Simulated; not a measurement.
# NaAl3O: what a guessed cell relaxes into, part 2 of 4

Where does this trial cell of NaAl3O go when cell and atoms are let free?

DFT PBE, scalar-relativistic, plane waves, PAW. The steps go on from the part before.

### Step 4. A loose first relaxation

input.yaml

```yaml
crystal:
  lattice:
    - [2.79001171, -2.82368978, 0.0]
    - [2.79001171, 2.82368978, 0.0]
    - [0.0, 0.0, 3.97505621]
  atoms:
    - { symbol: Na, position: [0.5, 0.5, 0.0] }
    - { symbol: Al, position: [0.0, 0.0, 0.0] }
    - { symbol: Al, position: [0.0, 0.5, 0.5] }
    - { symbol: Al, position: [0.5, 0.0, 0.5] }
    - { symbol: O, position: [0.0, 0.0, 0.5] }
basis:
  ecutwfc: 420
kpoints:
  mp_grid: { grid: [4, 4, 4] }
hamiltonian:
  xc: pbe
scf:
  occupations: { method: gaussian, width: 0.1 }
  lower_state_search: "off"
output:
  forces: true
  stress: true
  eigenvalues: true
relax:
  adjacent_minimum: "off"
  f_tol: 0.04
  max_steps: 70
  cell: { stress_tol: 0.4 }
```

Run with:

```console
> dft run input.yaml --threads 1 --pin off --max-ram 2560MiB --backend cpu --events-out ev --progress --plain --runs-dir out
```

Output:

```text
Warning: RAYON_NUM_THREADS=1 ignored (pool sized by the plan → 1); use --threads N
Engine: dft, aarch64-unknown-linux-gnu
Pseudopotentials: kind: paw
Pseudopotential: Na, paw, valence charge 9, recommended cutoff 420 eV (normal), Na.paw
Pseudopotential: Al, paw, valence charge 3, recommended cutoff 420 eV (normal), Al.paw
Pseudopotential: O, paw, valence charge 6, recommended cutoff 420 eV (normal), O.paw
Functional definition: PBE
  parameter kappa = 0.804
  parameter beta = 0.06672455060314922
  exchange = pbe_x(kappa = kappa, mu = beta*pi^2/3)
  correlation = pbe_c(beta = beta)
Crystal: 5 atoms, lattice volume = 62.632 Å³
Basis set: ecut = 420 eV, 1229 PW (Γ), exchange–correlation on 54×54×54 points (8 copies of the dense FFT grid, shifted against one another)
Bands: 17, of which v1, the nominal top of the filled ones, is band 12 counted from 1 (11 counted from 0)
Symmetry: 8 space group operations
Space group: Cmmm (ITA 65), of the structure as read, at distance tolerance 4.0e-5 Å
k-points: 21 of 64
Non-local potential: Na, projectors of the file, l = 0: 3, l = 1: 2, l = 2: 1
Non-local potential: Al, projectors of the file, l = 0: 2, l = 1: 2, l = 2: 1
Non-local potential: O, projectors of the file, l = 0: 2, l = 1: 2, l = 2: 1
PAW form: soft (Blöchl's): semilocal exchange-correlation on the pseudo side does not see the compensation charge
PAW one-centre angular grid: Na, 110 points (default); XC on 64 Gauss nodes
PAW one-centre angular grid: Al, 110 points (default); XC on 64 Gauss nodes
PAW one-centre angular grid: O, 110 points (default); XC on 64 Gauss nodes
Initial density: superposition of atomic densities (neutral atoms: chi_scale 0, normalization atom), corrected by the library's trained network
Initial wavefunctions: pseudopotential atomic-orbital guess
Functional: x = pbe(κ = 0.804, μ = 0.2195149727645171), c = pbe(β = 0.06672455060314922)
SCF iter   1: F=—  HF=-3662.686030 eV  |F-HF|=—  |Δ(HF+E_count)|=         —  Δρ=8.10e-3  dr2=4.94e-2  ethr=1.77e-3  ⟨swp⟩=6.9  Hψ=2076  notcnv=0
preconditioner: auto → Kerker (q_TF=auto, 2.325 Å⁻¹)  [metal: Δε(μ)=0.037 eV  Ē_g=8.503 eV  σ=0.100 eV  W_gap=0.20  n_scr=18 (ndim 8)  ℏωp=17.6 eV  f_vac=0.000  D(μ)=3.58/eV (n_scr^D=32)]
SCF iter   2: F=—  HF=-3662.675681 eV  |F-HF|=—  |Δ(HF+E_count)|=   1.03e-2  Δρ=5.08e-3  dr2=2.39e-2  ethr=2.06e-4  ⟨swp⟩=1.0  Hψ=525  notcnv=0
SCF iter   3: F=—  HF=-3662.667647 eV  |F-HF|=—  |Δ(HF+E_count)|=   8.03e-3  Δρ=1.52e-3  dr2=1.02e-3  ethr=9.98e-5  ⟨swp⟩=2.0  Hψ=440  notcnv=0
SCF iter   4: F=—  HF=-3662.667339 eV  |F-HF|=—  |Δ(HF+E_count)|=   3.08e-4  Δρ=4.26e-4  dr2=1.51e-4  ethr=4.25e-6  ⟨swp⟩=2.0  Hψ=508  notcnv=0
SCF iter   5: F=—  HF=-3662.667296 eV  |F-HF|=—  |Δ(HF+E_count)|=   4.29e-5  Δρ=1.07e-4  dr2=1.44e-5  ethr=6.31e-7  ⟨swp⟩=2.0  Hψ=439  notcnv=0
SCF iter   6: F=—  HF=-3662.667383 eV  |F-HF|=—  |Δ(HF+E_count)|=   8.67e-5  Δρ=4.97e-5  dr2=1.94e-6  ethr=6.00e-8  ⟨swp⟩=2.1  Hψ=546  notcnv=0
SCF iter   7: F=—  HF=-3662.667382 eV  |F-HF|=—  |Δ(HF+E_count)|=   9.49e-7  Δρ=1.43e-5  dr2=1.21e-7  ethr=8.07e-9  ⟨swp⟩=2.0  Hψ=589  notcnv=0
SCF iter   8: F=-3662.667382 eV  HF=-3662.667382 eV  |F-HF|=8.75e-10  |Δ(HF+E_count)|=   3.24e-8  Δρ=2.86e-6  dr2=2.92e-9  ethr=4.17e-10  ⟨swp⟩=5.4  Hψ=1218  notcnv=0
SCF 1 converged in 8 iterations: F = -3662.667382 eV  dr2 = 2.92e-9
relax step   1: F+E_penalty+E_count = -3662.66738166 eV  Δ(F+E_penalty+E_count) = +0.000e0 eV  max|allowed force component| = 9.979e-30 eV/Å  Δτ_max = 0.0000 Å  P = +34.395 GPa  Ω = 62.632 Å³  (8 SCF iters, dr2 threshold 1.00e-7 eV, accepted)
Crystal: 5 atoms, lattice volume = 71.504 Å³
Basis set: ecut = 420 eV, 1361 PW (Γ), exchange–correlation on 54×54×54 points (8 copies of the dense FFT grid, shifted against one another)
Initial density: handed on by an earlier stage of this run
Initial wavefunctions: those handed on with the density
iter 1 solved again at ethr=3.47e-4 eV; its pass at ethr=3.10e-3 eV (dr2=8.33e-2 eV) is discarded
SCF iter   1: F=—  HF=-3664.025381 eV  |F-HF|=—  |Δ(HF+E_count)|=         —  Δρ=8.24e-3  dr2=8.43e-2  ethr=3.47e-4  ⟨swp⟩=1.0  Hψ=2258  notcnv=0
preconditioner: auto → Kerker (q_TF=auto, 2.274 Å⁻¹)  [metal: Δε(μ)=0.036 eV  Ē_g=7.882 eV  σ=0.100 eV  W_gap=0.20  n_scr=18 (ndim 8)  ℏωp=16.4 eV  f_vac=0.000  D(μ)=3.37/eV (n_scr^D=26)]
SCF iter   2: F=—  HF=-3664.002915 eV  |F-HF|=—  |Δ(HF+E_count)|=   2.25e-2  Δρ=4.97e-3  dr2=4.54e-2  ethr=3.47e-4  ⟨swp⟩=1.0  Hψ=357  notcnv=0
SCF iter   3: F=—  HF=-3663.984075 eV  |F-HF|=—  |Δ(HF+E_count)|=   1.88e-2  Δρ=3.14e-3  dr2=6.17e-3  ethr=1.89e-4  ⟨swp⟩=2.0  Hψ=484  notcnv=0
SCF iter   4: F=—  HF=-3663.981888 eV  |F-HF|=—  |Δ(HF+E_count)|=   2.19e-3  Δρ=7.93e-4  dr2=5.91e-4  ethr=2.57e-5  ⟨swp⟩=2.0  Hψ=538  notcnv=0
SCF iter   5: F=—  HF=-3663.981705 eV  |F-HF|=—  |Δ(HF+E_count)|=   1.83e-4  Δρ=2.79e-4  dr2=7.26e-5  ethr=2.46e-6  ⟨swp⟩=2.2  Hψ=470  notcnv=0
SCF iter   6: F=—  HF=-3663.981812 eV  |F-HF|=—  |Δ(HF+E_count)|=   1.07e-4  Δρ=8.06e-5  dr2=8.17e-6  ethr=3.03e-7  ⟨swp⟩=2.3  Hψ=611  notcnv=0
SCF iter   7: F=-3663.981809 eV  HF=-3663.981809 eV  |F-HF|=1.77e-8  |Δ(HF+E_count)|=   3.33e-6  Δρ=1.29e-5  dr2=7.97e-8  ethr=2.08e-9  ⟨swp⟩=4.6  Hψ=1670  notcnv=0
SCF 2 converged in 7 iterations: F = -3663.981809 eV  dr2 = 7.97e-8
relax step   2: F+E_penalty+E_count = -3663.98180871 eV  Δ(F+E_penalty+E_count) = -1.314e0 eV  max|allowed force component| = 9.210e-29 eV/Å  Δτ_max = 0.0000 Å  P = +15.351 GPa  Ω = 71.504 Å³  energy of the carried Pulay correction = -1.185e-2 eV  (7 SCF iters, dr2 threshold 5.00e-7 eV, accepted)
Crystal: 5 atoms, lattice volume = 79.616 Å³
Basis set: ecut = 420 eV, 1557 PW (Γ), exchange–correlation on 54×54×54 points (8 copies of the dense FFT grid, shifted against one another)
iter 1 solved again at ethr=2.67e-4 eV; its pass at ethr=3.10e-3 eV (dr2=6.41e-2 eV) is discarded
SCF iter   1: F=—  HF=-3664.496916 eV  |F-HF|=—  |Δ(HF+E_count)|=         —  Δρ=5.81e-3  dr2=6.48e-2  ethr=2.67e-4  ⟨swp⟩=1.0  Hψ=2245  notcnv=0
preconditioner: auto → Kerker (q_TF=auto, 2.234 Å⁻¹)  [metal: Δε(μ)=0.072 eV  Ē_g=7.288 eV  σ=0.100 eV  W_gap=0.37  n_scr=18 (ndim 8)  ℏωp=15.6 eV  f_vac=0.000  D(μ)=2.69/eV (n_scr^D=18)]
SCF iter   2: F=—  HF=-3664.481879 eV  |F-HF|=—  |Δ(HF+E_count)|=   1.50e-2  Δρ=3.98e-3  dr2=3.19e-2  ethr=2.67e-4  ⟨swp⟩=1.0  Hψ=357  notcnv=0
SCF iter   3: F=—  HF=-3664.468544 eV  |F-HF|=—  |Δ(HF+E_count)|=   1.33e-2  Δρ=1.66e-3  dr2=3.35e-3  ethr=1.33e-4  ⟨swp⟩=2.1  Hψ=468  notcnv=0
SCF iter   4: F=—  HF=-3664.467636 eV  |F-HF|=—  |Δ(HF+E_count)|=   9.08e-4  Δρ=7.26e-4  dr2=4.59e-4  ethr=1.40e-5  ⟨swp⟩=2.3  Hψ=531  notcnv=0
SCF iter   5: F=—  HF=-3664.467722 eV  |F-HF|=—  |Δ(HF+E_count)|=   8.55e-5  Δρ=2.88e-4  dr2=7.77e-5  ethr=1.91e-6  ⟨swp⟩=2.1  Hψ=505  notcnv=0
SCF iter   6: F=—  HF=-3664.467702 eV  |F-HF|=—  |Δ(HF+E_count)|=   1.95e-5  Δρ=7.67e-5  dr2=9.28e-6  ethr=3.24e-7  ⟨swp⟩=2.0  Hψ=572  notcnv=0
SCF iter   7: F=-3664.467699 eV  HF=-3664.467699 eV  |F-HF|=6.68e-8  |Δ(HF+E_count)|=   3.36e-6  Δρ=1.15e-5  dr2=1.50e-7  ethr=2.08e-9  ⟨swp⟩=2.9  Hψ=1523  notcnv=0
the search or the solves at the SCF's close seem to have found levels that the self-consistency loop had missed (the run counts 2). By its estimate they hold under 1e-12 electrons; where the run keeps them, the occupations were computed again with them
SCF 3 converged in 7 iterations: F = -3664.467699 eV  dr2 = 1.50e-7
relax step   3: F+E_penalty+E_count = -3664.46769889 eV  Δ(F+E_penalty+E_count) = -4.859e-1 eV  max|allowed force component| = 7.889e-32 eV/Å  Δτ_max = 0.0000 Å  P = +4.409 GPa  Ω = 79.616 Å³  energy of the carried Pulay correction = -2.143e-2 eV  (7 SCF iters, dr2 threshold 5.00e-7 eV, accepted)
[... from here on, the SCF cycles and remarks between the steps are left out ...]
relax step   4: F+E_penalty+E_count = -3664.56546322 eV  Δ(F+E_penalty+E_count) = -9.776e-2 eV  max|allowed force component| = 3.155e-31 eV/Å  Δτ_max = 0.0000 Å  P = -0.072 GPa  Ω = 83.887 Å³  energy of the carried Pulay correction = -2.612e-2 eV  (7 SCF iters, dr2 threshold 5.00e-7 eV, accepted)
relax step   5: F+E_penalty+E_count = -3664.59682659 eV  Δ(F+E_penalty+E_count) = -3.136e-2 eV  max|allowed force component| = 6.311e-31 eV/Å  Δτ_max = 0.0000 Å  P = -1.412 GPa  Ω = 84.736 Å³  energy of the carried Pulay correction = -2.710e-2 eV  (6 SCF iters, dr2 threshold 5.00e-7 eV, accepted)
relax step   6: F+E_penalty+E_count = -3664.60706246 eV  Δ(F+E_penalty+E_count) = -1.024e-2 eV  max|allowed force component| = 4.047e-29 eV/Å  Δτ_max = 0.0000 Å  P = -0.026 GPa  Ω = 83.017 Å³  energy of the carried Pulay correction = -2.532e-2 eV  (6 SCF iters, dr2 threshold 5.00e-7 eV, accepted)
relax step   7: F+E_penalty+E_count = -3664.77186297 eV  Δ(F+E_penalty+E_count) = -1.648e-1 eV  max|allowed force component| = 4.007e-29 eV/Å  Δτ_max = 0.0000 Å  P = +2.114 GPa  Ω = 83.017 Å³  stress off target by 3.48e0 GPa  SCF on the basis re-selected at this cell (its energy is not comparable with the rows above)  (7 SCF iters)
relax step   8: F+E_penalty+E_count = -3664.79545783 eV  Δ(F+E_penalty+E_count) = -2.359e-2 eV  max|allowed force component| = 1.014e-29 eV/Å  Δτ_max = 0.0000 Å  P = +0.463 GPa  Ω = 85.229 Å³  energy of the carried Pulay correction = -2.370e-3 eV  (6 SCF iters, dr2 threshold 5.00e-7 eV, accepted)
relax step   9: F+E_penalty+E_count = -3664.79904901 eV  Δ(F+E_penalty+E_count) = -3.591e-3 eV  max|allowed force component| = 9.941e-30 eV/Å  Δτ_max = 0.0000 Å  P = -0.170 GPa  Ω = 86.133 Å³  energy of the carried Pulay correction = -3.533e-3 eV  (6 SCF iters, dr2 threshold 5.00e-7 eV, accepted)
relax step  10: F+E_penalty+E_count = -3664.80403059 eV  Δ(F+E_penalty+E_count) = -4.982e-3 eV  max|allowed force component| = 1.010e-29 eV/Å  Δτ_max = 0.0000 Å  P = -0.480 GPa  Ω = 86.568 Å³  energy of the carried Pulay correction = -4.149e-3 eV  (6 SCF iters, dr2 threshold 5.00e-7 eV, accepted)
relax step  11: F+E_penalty+E_count = -3664.81779539 eV  Δ(F+E_penalty+E_count) = -1.376e-2 eV  max|allowed force component| = 1.002e-29 eV/Å  Δτ_max = 0.0000 Å  P = -0.494 GPa  Ω = 86.701 Å³  energy of the carried Pulay correction = -4.438e-3 eV  (6 SCF iters, dr2 threshold 5.00e-7 eV, accepted)
relax step  12: F+E_penalty+E_count = -3664.82959279 eV  Δ(F+E_penalty+E_count) = -1.180e-2 eV  max|allowed force component| = 9.217e-29 eV/Å  Δτ_max = 0.0000 Å  P = +0.333 GPa  Ω = 86.088 Å³  energy of the carried Pulay correction = -3.707e-3 eV  (6 SCF iters, dr2 threshold 5.00e-7 eV, accepted)
relax step  13: F+E_penalty+E_count = -3664.81973381 eV  Δ(F+E_penalty+E_count) = +9.859e-3 eV  max|allowed force component| = 1.025e-29 eV/Å  Δτ_max = 0.0000 Å  P = +1.397 GPa  Ω = 85.911 Å³  energy of the carried Pulay correction = -3.565e-3 eV  (6 SCF iters, dr2 threshold 5.00e-7 eV, rejected (line search))
relax step  14: F+E_penalty+E_count = -3664.83111597 eV  Δ(F+E_penalty+E_count) = -1.523e-3 eV  max|allowed force component| = 1.843e-29 eV/Å  Δτ_max = 0.0000 Å  P = +0.255 GPa  Ω = 86.433 Å³  energy of the carried Pulay correction = -4.187e-3 eV  (7 SCF iters, accepted)
relax step  15: F+E_penalty+E_count = -3664.83100066 eV  Δ(F+E_penalty+E_count) = +1.153e-4 eV  max|allowed force component| = 9.348e-29 eV/Å  Δτ_max = 0.0000 Å  P = +0.170 GPa  Ω = 87.122 Å³  energy of the carried Pulay correction = -5.195e-3 eV  (8 SCF iters, accepted)
relax step  16: F+E_penalty+E_count = -3664.87292734 eV  Δ(F+E_penalty+E_count) = -4.193e-2 eV  max|allowed force component| = 9.385e-29 eV/Å  Δτ_max = 0.0000 Å  P = +0.656 GPa  Ω = 87.122 Å³  stress off target by 1.28e0 GPa  SCF on the basis re-selected at this cell (its energy is not comparable with the rows above)  (6 SCF iters)
relax step  17: F+E_penalty+E_count = -3664.87997094 eV  Δ(F+E_penalty+E_count) = -7.044e-3 eV  max|allowed force component| = 1.102e-28 eV/Å  Δτ_max = 0.0000 Å  P = +0.040 GPa  Ω = 89.491 Å³  energy of the carried Pulay correction = -2.847e-3 eV  (6 SCF iters, dr2 threshold 5.00e-7 eV, accepted)
relax step  18: F+E_penalty+E_count = -3664.89553262 eV  Δ(F+E_penalty+E_count) = -1.556e-2 eV  max|allowed force component| = 5.916e-32 eV/Å  Δτ_max = 0.0000 Å  P = +0.422 GPa  Ω = 90.266 Å³  energy of the carried Pulay correction = -3.921e-3 eV  (6 SCF iters, dr2 threshold 5.00e-7 eV, accepted)
relax step  19: F+E_penalty+E_count = -3664.89860582 eV  Δ(F+E_penalty+E_count) = -3.073e-3 eV  max|allowed force component| = 1.006e-29 eV/Å  Δτ_max = 0.0000 Å  P = -0.388 GPa  Ω = 92.262 Å³  energy of the carried Pulay correction = -6.907e-3 eV  (6 SCF iters, dr2 threshold 5.00e-7 eV, accepted)
relax step  20: F+E_penalty+E_count = -3664.90122494 eV  Δ(F+E_penalty+E_count) = -2.619e-3 eV  max|allowed force component| = 9.519e-29 eV/Å  Δτ_max = 0.0000 Å  P = +0.047 GPa  Ω = 91.477 Å³  energy of the carried Pulay correction = -5.673e-3 eV  (6 SCF iters, dr2 threshold 5.00e-7 eV, accepted)
Basis set: ecut = 420 eV, 1789 PW (Γ), exchange–correlation on 72×72×50 points (8 copies of the dense FFT grid, shifted against one another)
iter 1 solved again at ethr=2.49e-7 eV; its pass at ethr=3.10e-3 eV (dr2=5.97e-5 eV) is discarded
SCF iter   1: F=—  HF=-3664.915864 eV  |F-HF|=—  |Δ(HF+E_count)|=         —  Δρ=6.49e-4  dr2=5.35e-5  ethr=2.49e-7  ⟨swp⟩=2.4  Hψ=2834  notcnv=0
preconditioner: auto → Resta (q_TF=auto, 2.183 Å⁻¹)  ε∞=5.6  [insulator: Δε(μ)=0.114 eV  Ē_g=6.759 eV  σ=0.100 eV  W_gap=0.50  n_scr=18 (ndim 8)  ℏωp=14.5 eV  f_vac=0.000  D(μ)=2.25/eV (n_scr^D=10)  ε∞_Penn≈5.6]
SCF iter   2: F=—  HF=-3664.916015 eV  |F-HF|=—  |Δ(HF+E_count)|=   1.50e-4  Δρ=3.11e-4  dr2=9.17e-6  ethr=2.23e-7  ⟨swp⟩=2.0  Hψ=481  notcnv=0
SCF iter   3: F=—  HF=-3664.916165 eV  |F-HF|=—  |Δ(HF+E_count)|=   1.50e-4  Δρ=4.98e-5  dr2=2.63e-7  ethr=3.82e-8  ⟨swp⟩=2.0  Hψ=511  notcnv=0
SCF iter   4: F=—  HF=-3664.916173 eV  |F-HF|=—  |Δ(HF+E_count)|=   7.93e-6  Δρ=3.99e-6  dr2=9.84e-9  ethr=1.09e-9  ⟨swp⟩=2.0  Hψ=516  notcnv=0
iter 5 did not close the SCF: its close was put off for the readings that it lacked (scf_convergence_deferred on its scf_iter line)
SCF iter   5: F=-3664.916173 eV  HF=-3664.916173 eV  |F-HF|=2.44e-10  |Δ(HF+E_count)|=   5.73e-9  Δρ=4.82e-7  dr2=3.96e-10  ethr=4.10e-11  ⟨swp⟩=2.0  Hψ=479  notcnv=0
SCF iter   6: F=-3664.916173 eV  HF=-3664.916173 eV  |F-HF|=3.55e-11  |Δ(HF+E_count)|=  9.00e-11  Δρ=2.63e-7  dr2=3.61e-11  ethr=1.65e-12  ⟨swp⟩=1.3  Hψ=1050  notcnv=0
SCF 21 converged in 6 iterations: F = -3664.916173 eV  dr2 = 3.61e-11
relax step  21: F+E_penalty+E_count = -3664.91617261 eV  Δ(F+E_penalty+E_count) = -1.495e-2 eV  max|allowed force component| = 9.538e-29 eV/Å  Δτ_max = 0.0000 Å  P = +0.179 GPa  Ω = 91.477 Å³  stress off target by 3.87e-1 GPa  SCF on the basis re-selected at this cell (its energy is not comparable with the rows above)  (6 SCF iters)
basis re-selected at this cell: Δ(F+E_penalty+E_count) = -1.495e-2 eV, ΔP = +0.132 GPa vs the last step (what re-selecting the basis moved, of the pressure what is left beyond the Pulay correction that the steps carried, after the strain that the cell walked since its last selection, with what the two solves' SCF thresholds leave and, on support functions, any second-order correction that the steps lacked; it is no measure of the basis error at this ecutwfc). The dense FFT grid was sized anew with the basis: this SCF ran on 36×36×25 points, the steps before it on 36×36×27, so part of this shift can come from that change (see relax.cell in the input reference). This SCF's stress stands 3.87e-1 GPa from its target on what of the cell is left free (relax.cell.stress_tol is 4.00e-1 GPa) and its largest allowed force component is 9.54e-29 eV/Å (relax.f_tol is 4.00e-2 eV/Å): within both
SCF converged after 6 iterations
Free energy (F): -3664.916173 eV
Harris-Foulkes:  -3664.916173 eV  (|F-HF|=3.55e-11)
Internal energy: -3664.904912 eV  (E = F + TS)
E sigma→0 (E₀):  -3664.910542 eV
Entropy (-TS):   -0.011261 eV (-2.252 meV/atom)
Fermi energy:    5.526751 eV
--- Per-component energies (eV) ---
  E_band       = -214.527876
  E_kinetic    = 359.181920
  E_local      = -1903.550102  (includes V_loc(G=0)·N_el)
  E_nonlocal   = 195.177642
  E_hartree    = 723.495486
  E_xc         = -228.776586
  E_vxc        = -226.871424  (∫ρ·V_xc dr)
  E_paw        = -1822.254987  (= ΣΔE_a)
  E_vpaw       = -85.459359  (= ΣTr[D̂ρ^β])
  E_aug_tail   = 0.002369  (compensation charges beyond the density's cutoff)
  E_ewald      = -988.180654
  E_smearing   = -0.011261  (= −TS)
  E_closure    = -0.000000  (closes the sum)
  Σ components = -3664.916173   (vs F -3664.916173, Δ=0.00e0)
--- Forces (eV/Å), atoms counted from 1 ---
  atom   1  Na    -0.00000000    -0.00000000     0.00000000
  atom   2  Al     0.00000000     0.00000000     0.00000000
  atom   3  Al    -0.00000000    -0.00000000     0.00000000
  atom   4  Al     0.00000000    -0.00000000     0.00000000
  atom   5  O      0.00000000     0.00000000     0.00000000
  max |Σ_I F_I| component: 1.15e-28 eV/Å
--- Stress (GPa, compression-positive) ---
        0.102030      -0.000000       0.000000
       -0.000000       0.386761      -0.000000
        0.000000      -0.000000       0.047961
  P = ⅓ Tr σ = 0.1789 GPa (1.789 kbar)
--- Band table (eV; the first three rows and the last of 21) ---
  k-point 0: bands = ["-46.4945", "-18.4712", "-18.4110", "-18.3984", "-14.5519", "-1.4487", "-1.3244", "-0.8145", "-0.3545", "2.7352", "4.6160", "5.4869", "6.7711", "7.5944", "7.6619", "8.7979", "11.7437"]
  k-point 1: bands = ["-46.4940", "-18.4696", "-18.4242", "-18.3968", "-14.4540", "-2.4771", "-0.5971", "-0.3662", "-0.1323", "3.3859", "4.6541", "5.0089", "6.4449", "7.0463", "8.1704", "8.4001", "8.6476"]
  k-point 2: bands = ["-46.4936", "-18.4681", "-18.4374", "-18.3952", "-14.3519", "-3.0999", "-0.3475", "0.1261", "0.7753", "2.7927", "4.8760", "5.7427", "5.9498", "5.9750", "6.0351", "9.2238", "9.4541"]
  k-point 20: bands = ["-46.4936", "-18.4686", "-18.4369", "-18.3962", "-14.3366", "-2.9114", "-1.3042", "-0.2212", "2.4859", "3.4930", "4.0508", "4.1638", "5.6277", "5.7092", "6.3906", "7.4176", "10.1013"]
--- Relaxed structure (18 steps of the walk, 17 accepted, 3 SCFs on fresh bases) ---
  F+E_penalty+E_count = -3664.91617261 eV   max|allowed force component| = 9.538e-29 eV/Å   (the final SCF, on the basis selected at the relaxed cell)
  cell:  # Å, volume = 91.4766 Å³
    - [2.9782731454807645, -4.173436324634966, 0.0]
    - [2.9782731454807645, 4.173436324634966, 0.0]
    - [0.0, 0.0, 3.679778445249289]
  atoms:
    - { symbol: Na, position: [0.49999999999999994, 0.49999999999999994, 0.0] }
    - { symbol: Al, position: [5.008665262963633e-35, 3.665856784189321e-35, 0.0] }
    - { symbol: Al, position: [-2.7755575615628914e-17, 0.5, 0.49999999999999994] }
    - { symbol: Al, position: [0.5, -2.7755575615628914e-17, 0.49999999999999994] }
    - { symbol: O, position: [1.5571923937203062e-35, 2.1438391494599456e-36, 0.49999999999999994] }
```

Run time: 43 s. Hardware: 1 thread of Arm Neoverse V2, shared host; peak memory 0.34 GiB.

The steps of the relaxation:

```
step  energy from step 1 (eV/cell)  largest force component (eV/Å)  pressure (GPa)  volume (Å³)
   1                        0.0000                          0.0000           34.40        62.63
   2                       -1.3144                          0.0000           15.35        71.50
   3                       -1.8003                          0.0000            4.41        79.62
   4                       -1.8981                          0.0000           -0.07        83.89
   5                       -1.9294                          0.0000           -1.41        84.74
   6                       -1.9397                          0.0000           -0.03        83.02
   7                       -2.1045                          0.0000            2.11        83.02
   8                       -2.1281                          0.0000            0.46        85.23
   9                       -2.1317                          0.0000           -0.17        86.13
  10                       -2.1366                          0.0000           -0.48        86.57
  11                       -2.1504                          0.0000           -0.49        86.70
  12                       -2.1622                          0.0000            0.33        86.09
  13                       -2.1524                          0.0000            1.40        85.91
  14                       -2.1637                          0.0000            0.25        86.43
  15                       -2.1636                          0.0000            0.17        87.12
  16                       -2.2055                          0.0000            0.66        87.12
  17                       -2.2126                          0.0000            0.04        89.49
  18                       -2.2282                          0.0000            0.42        90.27
  19                       -2.2312                          0.0000           -0.39        92.26
  20                       -2.2338                          0.0000            0.05        91.48
  21                       -2.2488                          0.0000            0.18        91.48
```

Step 1 is the start. Steps 7, 16, 21 each repeat the geometry before them on a plane-wave basis chosen anew, so the energy can jump there without any move. Step 13 was tried and not accepted.

Lengths and angles in the start's conventional setting:

|  | before | after | change |
| --- | --- | --- | --- |
| a (Å) | 5.580 | 5.957 | +6.7 % |
| b (Å) | 5.647 | 8.347 | +47.8 % |
| c (Å) | 3.975 | 3.680 | -7.4 % |
| volume (Å³/atom) | 12.53 | 18.30 | +46.1 % |
| shortest distance (Å) | 1.985 | 1.840 | -7.3 % |
| space group (0.01 Å) | Cmmm | Cmmm | same |

Forces and stress were held to the start's 8 operations: a distortion of lower symmetry was not tested.

[end of part 2 of 4]
